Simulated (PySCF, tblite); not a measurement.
# C4H9PSe: geometry, infrared bands and NMR shifts

What infrared bands and NMR shifts should C4H9PSe (`C[C@@H]1CC[P@H]1=[Se]`) show?

Computed with tblite 0.8.0 and PySCF 2.14.0, with density-fitted response routines of our own, on a single molecule in the gas phase. Atoms count from 0, in the outputs and in this text.

### 1 The molecule as given

15 atoms, charge 0, multiplicity 1; geometry from: force field or distance geometry start.

Bonds of the start (Å): C0–C1 1.51, C1–C2 1.49, C2–C3 1.53, C3–P4 1.79, P4–Se5 1.99, P4–C1 1.78, C0–H6 1.10, C0–H7 1.09, C0–H8 1.12, C1–H9 1.11, C2–H10 1.11, C2–H11 1.12, C3–H12 1.09, C3–H13 1.11, P4–H14 1.40.

### 2 Relaxing the molecule with GFN2-xTB

What the job is given:

```
{"job": {"kind": "relax", "xc": "GFN2-xTB", "basis": "xTB"}, "charge": 0, "multiplicity": 1}
C      1.221800    -1.283300     0.097700
C      0.618900     0.030000     0.539900
C     -0.845600    -0.105000     0.801600
C     -1.297800     0.336000    -0.594200
P      0.250000     1.228100    -0.725900
Se    -0.077000     3.185300    -0.583200
H      2.304700    -1.142200     0.009500
H      0.744300    -1.705500    -0.790400
H      1.055200    -2.009500     0.930900
H      1.149500     0.515600     1.388400
H     -1.250800     0.534200     1.618300
H     -1.162100    -1.156000     0.999400
H     -1.464200    -0.493900    -1.284700
H     -2.196700     0.980100    -0.499200
H      0.945500     1.094100    -1.929800
```

The run is started by

```sh
$ OMP_NUM_THREADS=1 python probes_run.py task.json out
```

One launch serves the whole session: the jobs run in the order shown.

Standard output:

```text
step      E/eV     max force
  0    -512.45665    3.040
  1    -512.78013    1.397
  2    -512.89139    0.876
  3    -512.99611    0.637
  4    -513.02829    0.413
  5    -513.04738    0.440
  6    -513.06175    0.442
  7    -513.07573    0.352
  8    -513.09009    0.411
  9    -513.10213    0.319
 10    -513.11029    0.215
 11    -513.11722    0.219
 12    -513.12503    0.268
 13    -513.13382    0.288
 14    -513.14197    0.200
 15    -513.14832    0.189
 16    -513.15343    0.191
 17    -513.15768    0.206
 18    -513.16081    0.130
 19    -513.16294    0.103
 20    -513.16454    0.088
 21    -513.16606    0.112
 22    -513.16752    0.100
 23    -513.16882    0.101
 24    -513.16991    0.086
 25    -513.17076    0.074
 26    -513.17138    0.059
 27    -513.17181    0.052
 28    -513.17214    0.043
 29    -513.17250    0.055
 30    -513.17300    0.078
 31    -513.17360    0.095
 32    -513.17420    0.076
 33    -513.17482    0.075
 34    -513.17563    0.079
 35    -513.17674    0.109
 36    -513.17804    0.122
 37    -513.17917    0.083
 38    -513.18010    0.067
 39    -513.18111    0.087
 40    -513.18236    0.134
 41    -513.18349    0.121
 42    -513.18417    0.063
 43    -513.18455    0.060
 44    -513.18492    0.056
 45    -513.18547    0.089
 46    -513.18615    0.082
 47    -513.18670    0.043
 48    -513.18705    0.037
 49    -513.18733    0.066
 50    -513.18769    0.082
 51    -513.18809    0.067
 52    -513.18843    0.046
 53    -513.18868    0.057
 54    -513.18895    0.055
 55    -513.18930    0.064
 56    -513.18968    0.045
 57    -513.19002    0.042
 58    -513.19034    0.059
 59    -513.19071    0.069
 60    -513.19122    0.080
 61    -513.19183    0.078
 62    -513.19245    0.063
 63    -513.19281    0.090
 64    -513.19325    0.079
 65    -513.19359    0.061
 66    -513.19432    0.059
 67    -513.19479    0.076
 68    -513.19577    0.085
 69    -513.19665    0.071
 70    -513.19753    0.102
 71    -513.19800    0.095
 72    -513.19918    0.106
 73    -513.20051    0.117
 74    -513.20386    0.135
 75    -513.20546    0.172
 76    -513.20618    0.187
 77    -513.20378    0.375
 78    -513.21103    0.090
 79    -513.21288    0.103
 80    -513.21237    0.383
 81    -513.21897    0.113
 82    -513.22269    0.114
 83    -513.22316    0.434
 84    -513.23241    0.104
 85    -513.23679    0.105
 86    -513.23491    0.451
 87    -513.24498    0.118
 88    -513.24748    0.118
 89    -513.24885    0.235
 90    -513.25209    0.096
 91    -513.25329    0.080
 92    -513.25525    0.057
 93    -513.25550    0.051
 94    -513.25583    0.042
 95    -513.25620    0.036
 96    -513.25637    0.042
 97    -513.25658    0.041
 98    -513.25675    0.039
 99    -513.25697    0.051
100    -513.25728    0.063
101    -513.25775    0.086
102    -513.25839    0.060
103    -513.25914    0.069
104    -513.25995    0.081
105    -513.26079    0.082
106    -513.26142    0.075
107    -513.26180    0.037
108    -513.26196    0.031
109    -513.26206    0.028
110    -513.26213    0.026
111    -513.26219    0.016
112    -513.26221    0.008
```

The steps of the relaxation: (not every step is listed)

| step | energy from step 0 (eV) | largest force (eV/Å) |
| --- | --- | --- |
| 0 | 0.0000 | 3.0399 |
| 1 | -0.3235 | 1.3973 |
| 2 | -0.4347 | 0.8756 |
| 3 | -0.5395 | 0.6367 |
| 4 | -0.5716 | 0.4126 |
| 5 | -0.5907 | 0.4399 |
| 6 | -0.6051 | 0.4421 |
| 7 | -0.6191 | 0.3523 |
| 8 | -0.6334 | 0.4106 |
| 17 | -0.7010 | 0.2063 |
| 26 | -0.7147 | 0.0594 |
| 35 | -0.7201 | 0.1085 |
| 44 | -0.7283 | 0.0557 |
| 53 | -0.7320 | 0.0566 |
| 62 | -0.7358 | 0.0632 |
| 71 | -0.7414 | 0.0950 |
| 80 | -0.7557 | 0.3827 |
| 89 | -0.7922 | 0.2348 |
| 98 | -0.8001 | 0.0385 |
| 107 | -0.8052 | 0.0367 |
| 108 | -0.8053 | 0.0312 |
| 109 | -0.8054 | 0.0285 |
| 110 | -0.8055 | 0.0265 |
| 111 | -0.8055 | 0.0157 |
| 112 | -0.8056 | 0.0078 |

Distances of close pairs at the start and the end, largest changes first:

```
  bond  before (Å)  after (Å)  change (Å)
 C1–P4       1.782      1.872      +0.090
P4–Se5       1.989      2.074      +0.084
 C3–P4       1.791      1.859      +0.067
 C1–C2       1.494      1.542      +0.049
 C0–H8       1.118      1.089      -0.029
C2–H11       1.115      1.090      -0.025
C2–H10       1.113      1.089      -0.025
C3–H13       1.110      1.092      -0.018
```

The final coordinates are the input of the step that follows.

### 3 Vibrational analysis with GFN2-xTB

What the job is given:

```
{"job": {"kind": "ir", "xc": "GFN2-xTB", "basis": "xTB"}, "charge": 0, "multiplicity": 1}
C      1.536789    -1.081140     0.410294
C      0.465740    -0.015525     0.511904
C     -1.005938    -0.475624     0.473118
C     -1.568345     0.702154    -0.341773
P      0.140251     1.098894    -0.956240
Se     0.891488     3.014698    -1.214241
H      2.521483    -0.623029     0.336877
H      1.379044    -1.702039    -0.470064
H      1.517218    -1.720747     1.291494
H      0.646331     0.626755     1.381016
H     -1.463142    -0.608002     1.452522
H     -1.095340    -1.409136    -0.082326
H     -2.337825     0.466224    -1.074361
H     -1.920426     1.515954     0.294965
H      0.288259     0.218551    -2.035097
```

Standard output:

```text
mode    cm-1     km/mol
  1      91.3      2.02
  2     112.1      2.18
  3     162.7      0.28
  4     194.9      0.19
  5     241.8      1.03
  6     372.6      0.24
  7     407.3      2.60
  8     571.1     22.16
  9     644.5     19.40
 10     679.7     21.71
 11     716.3     30.77
 12     789.1    101.75
 13     822.6    133.70
 14     906.5     59.37
 15     925.0     51.41
 16     984.1     17.14
 17    1007.7     41.15
 18    1015.2      5.14
 19    1124.0      4.24
 20    1135.4      8.30
 21    1145.9      1.49
 22    1187.3      4.10
 23    1204.1      2.42
 24    1248.0      0.37
 25    1297.3      1.66
 26    1406.5      5.05
 27    1423.3      3.40
 28    1480.0      2.35
 29    1487.7      7.91
 30    1489.2      2.00
 31    2183.9    226.43
 32    2917.5     12.56
 33    2968.4      4.78
 34    2992.5     10.50
 35    2999.7     23.14
 36    3004.4     25.52
 37    3017.7     34.24
 38    3022.6     27.62
 39    3030.7     11.55
```

The strongest bands and the atoms that carry them (share of the mass-weighted mode):

| cm⁻¹ | km/mol | atoms |
| --- | --- | --- |
| 716 | 30.8 | C3 36 %, P4 20 % |
| 789 | 101.8 | H14 57 %, H12 11 % |
| 823 | 133.7 | H14 34 %, P4 11 %, H13 10 % |
| 906 | 59.4 | H6 18 %, C2 16 %, H12 12 % |
| 925 | 51.4 | C2 27 %, H10 21 % |
| 1008 | 41.1 | H9 17 %, H8 14 %, C2 14 %, C3 13 % |
| 2184 | 226.4 | H14 97 % |
| 3018 | 34.2 | H8 67 %, H7 24 % |

### 4 NMR shieldings: PBE0/pcSseg-1

Same as in step 3 but for these lines:

```diff
@@ -1,2 +1,2 @@
-{"job": {"kind": "ir", "xc": "GFN2-xTB", "basis": "xTB"}, "charge": 0, "multiplicity": 1}
+{"job": {"kind": "nmr", "xc": "PBE0", "basis": "pcSseg-1"}, "charge": 0, "multiplicity": 1}
 C      1.536789    -1.081140     0.410294
```

With the program's defaults for keys left out, this is: GIAO PBE0/pcSseg-1 NMR shielding, non-relativistic, gas phase.

Standard output:

```text
coarse grid: 56712 points
cycle   1  E = -2899.8052326103  dE = -2.521e-01  |g| = 7.177e-01  |ddm| = 3.658e+00
cycle   2  E = -2899.7926634564  dE =  1.257e-02  |g| = 5.046e-01  |ddm| = 1.340e+00
cycle   3  E = -2899.8442630606  dE = -5.160e-02  |g| = 2.302e-01  |ddm| = 1.041e+00
cycle   4  E = -2899.8587777573  dE = -1.451e-02  |g| = 4.994e-02  |ddm| = 3.695e-01
cycle   5  E = -2899.8591721170  dE = -3.944e-04  |g| = 1.772e-02  |ddm| = 8.041e-02
cycle   6  E = -2899.8592685267  dE = -9.641e-05  |g| = 2.426e-03  |ddm| = 3.102e-02
cycle   7  E = -2899.8592698519  dE = -1.325e-06  |g| = 9.783e-04  |ddm| = 2.939e-03
final grid: 118184 points
cycle   8  E = -2899.8593053084  dE = -1.002e-08  |g| = 1.121e-03  |ddm| = 3.125e-03
cycle   9  E = -2899.8593051487  dE =  1.597e-07  |g| = 1.368e-03  |ddm| = 2.404e-03
cycle  10  E = -2899.8593056172  dE = -4.686e-07  |g| = 1.508e-04  |ddm| = 1.518e-03
cycle  11  E = -2899.8593056223  dE = -5.043e-09  |g| = 2.260e-05  |ddm| = 2.182e-04
cycle  12  E = -2899.8593056224  dE = -1.564e-10  |g| = 6.903e-06  |ddm| = 4.774e-05
converged SCF energy = -2899.8593056224

GIAO shielding tensors (ppm)
atom      isotropic    diamagn.    paramagn.     s11        s22        s33       span
  0 C      166.753     245.066     -78.314    152.888    160.795    186.575     33.688
  1 C      132.381     256.106    -123.726    106.105    124.111    166.925     60.820
  2 C      160.790     250.902     -90.112    149.725    152.670    179.975     30.250
  3 C      149.134     257.224    -108.090    124.731    139.942    182.728     57.996
  4 P      292.161     963.608    -671.447    151.400    267.479    457.603    306.204
  5 Se    2069.703    2999.770    -930.066   1931.511   2080.066   2197.533    266.022
  6 H       30.034      28.599       1.436     25.263     28.367     36.472     11.208
  7 H       30.722      29.895       0.826     26.650     29.655     35.861      9.211
  8 H       30.273      28.761       1.512     25.766     27.376     37.678     11.912
  9 H       29.083      32.770      -3.687     27.397     29.129     30.723      3.326
 10 H       29.404      31.106      -1.702     25.397     26.296     36.519     11.122
 11 H       30.155      32.254      -2.100     26.828     28.714     34.922      8.093
 12 H       29.164      30.206      -1.042     25.286     26.702     35.504     10.218
 13 H       29.423      31.134      -1.711     26.287     28.577     33.404      7.117
 14 H       24.638      28.564      -3.926     20.023     22.538     31.352     11.330
```

It took 29 s on 1 thread of Arm Neoverse V2, shared host; peak memory 0.75 GiB.

The references, computed at this level on geometries of the same kind, shield at (ppm): ¹H TMS 31.72, ¹³C TMS 186.9, ³¹P H3PO4 318.4, ⁷⁷Se Me2Se 1758. Their shielding less the atom's gives the shift. The references are single molecules in the gas phase, so shifts against H2O, NH3, PH3, H3PO4 or CFCl3 are not on the usual liquid scales and can be off by tens of ppm. Atoms listed in one row are averaged.

| atoms | environment | σ (ppm) | δ (ppm) |
| --- | --- | --- | --- |
| C1 | sp3 CH bonded to P | 132.4 | 54.5 |
| C3 | sp3 CH2 bonded to P | 149.1 | 37.8 |
| C2 | sp3 CH2 in a ring | 160.8 | 26.1 |
| C0 | methyl carbon | 166.8 | 20.2 |
| H14 | hydrogen on a phosphorus bonded to 2 C, Se, in a 4-membered ring | 24.64 | 7.08 |
| H9 | hydrogen on an sp3 CH bonded to P | 29.08 | 2.63 |
| H12 | hydrogen on an sp3 CH2 bonded to P | 29.16 | 2.55 |
| H10 | hydrogen on an sp3 CH2 in a ring | 29.40 | 2.31 |
| H13 | hydrogen on an sp3 CH2 bonded to P | 29.42 | 2.29 |
| H11 | hydrogen on an sp3 CH2 in a ring | 30.15 | 1.56 |
| H6, H7, H8 | hydrogen on a methyl carbon | 30.34 | 1.37 |
| P4 | phosphorus bonded to 2 C, Se, H, in a 4-membered ring | 292.2 | 26.2 |
| Se5 | selenium bonded to P | 2070 | -311 |

The run also stored atomic charges by several schemes (e):

```
atoms  Mulliken    IAO  Hirshfeld  ESP fit
   C0     -0.19  -0.42      -0.12    -0.56
   C1     -0.54  -0.30      -0.05     0.37
   C2     -0.15  -0.27      -0.07    -0.30
   C3     -0.41  -0.48      -0.11     0.02
   P4      0.52   0.82       0.28    -0.23
  Se5     -0.43  -0.51      -0.31    -0.26
```

Mayer bond orders: C0–C1 1.04, C1–C2 0.96, C2–C3 1.00, C3–P4 0.90, P4–Se5 1.61, P4–C1 0.85.

Ring of atoms C1, C2, C3, P4: NICS(0) -3.0, NICS(1) -2.1, NICS(1)zz 3.6 ppm (means of both faces).

Orbitals, density, ELF and potential are computed afterwards from the orbital file.

Frontier orbitals at PBE0/pcSseg-1, with the share of their density that lies nearest to each atom:

```csv
orbital,energy (eV),lies on
HOMO,-6.16,Se5 82 %
LUMO,0.22,P4 31 %; Se5 18 %; H14 12 %
```

ELF in a plane through or near 6 of the atoms.

Ten even steps from ' ' (0.00) to '@' (1.00):
```
                                                        
                            ..::::::::..                
                          --++**####**++==--..          
                      ..--**##%%%%%%%%%%##**==          
                      ..==**##%%++::--##%%%%**::        
                        ::==++**--..::**%%##**::        
          --%%@@**..    ..==**%%%%##******++--..        
        --@@@@@@@@%%    ::**==--::--**==....            
        ::%%@@@@@@%%----**@@##--==::**==                
          ::**##::::%%##++%%%%==++@@%%**--..            
        --%%@@@@##++##****%%##==**--++--**==..          
      ..++@@@@@@@@++..::++**..--##%%==++++--..          
        ..##@@@@++..  ..--++----++++::::....            
            ....        ..++**##++..                    
                          ::====--                      
                                                        
                                                        
                                                        
                                                        
                                                        
```
The map spans 10.2 Å across and 11.2 Å up, centred on the molecule. Atoms in the plane (x, y in Å): C0 (-1.9, 0.1), C2 (0.4, -1.2), C3 (1.7, -0.4), P4 (0.8, 1.2), H6 (-2.4, 1.1), H8 (-2.5, -0.7).

On the surface of density 0.002 e/bohr³ the electrostatic potential runs from -1.26 V near Se5 to 1.10 V near H14.

### 5 Outcome

| quantity | value |
| --- | --- |
| strongest single infrared mode (GFN2-xTB) | 2184 cm⁻¹, 226 km/mol |
| zero-point energy (GFN2-xTB) | 74.9 kcal/mol |
| ¹³C shifts against TMS (PBE0/pcSseg-1) | 54.5, 37.8, 26.1, 20.2 ppm |
| ¹H shifts against TMS (PBE0/pcSseg-1, means over atoms taken as alike) | 7.08, 2.63, 2.55, 2.31, 2.29, 1.56, 1.37 ppm |
| ³¹P shifts against H3PO4 (PBE0/pcSseg-1) | 26.2 ppm |
| ⁷⁷Se shifts against Me2Se (PBE0/pcSseg-1) | -311 ppm |
| surface potential, least and greatest | -1.26 V and 1.10 V |

Relaxing lowered the energy by 0.806 eV in 112 steps; the close pair that moved most is C1–P4, from 1.782 to 1.872 Å. No mode is imaginary among the 39: a minimum at this level. The strongest single mode, at 2184 cm⁻¹, moves mainly H14. GFN2-xTB is a fitted tight-binding method: band positions and strengths are rough. Its intensities can rank the bands wrongly. At PBE0/pcSseg-1: The widest tensor belongs to P4: span 306 ppm, with a paramagnetic part of -671 ppm. Spin-orbit coupling is left out, which matters for shieldings and couplings at and beside the heavy atoms.
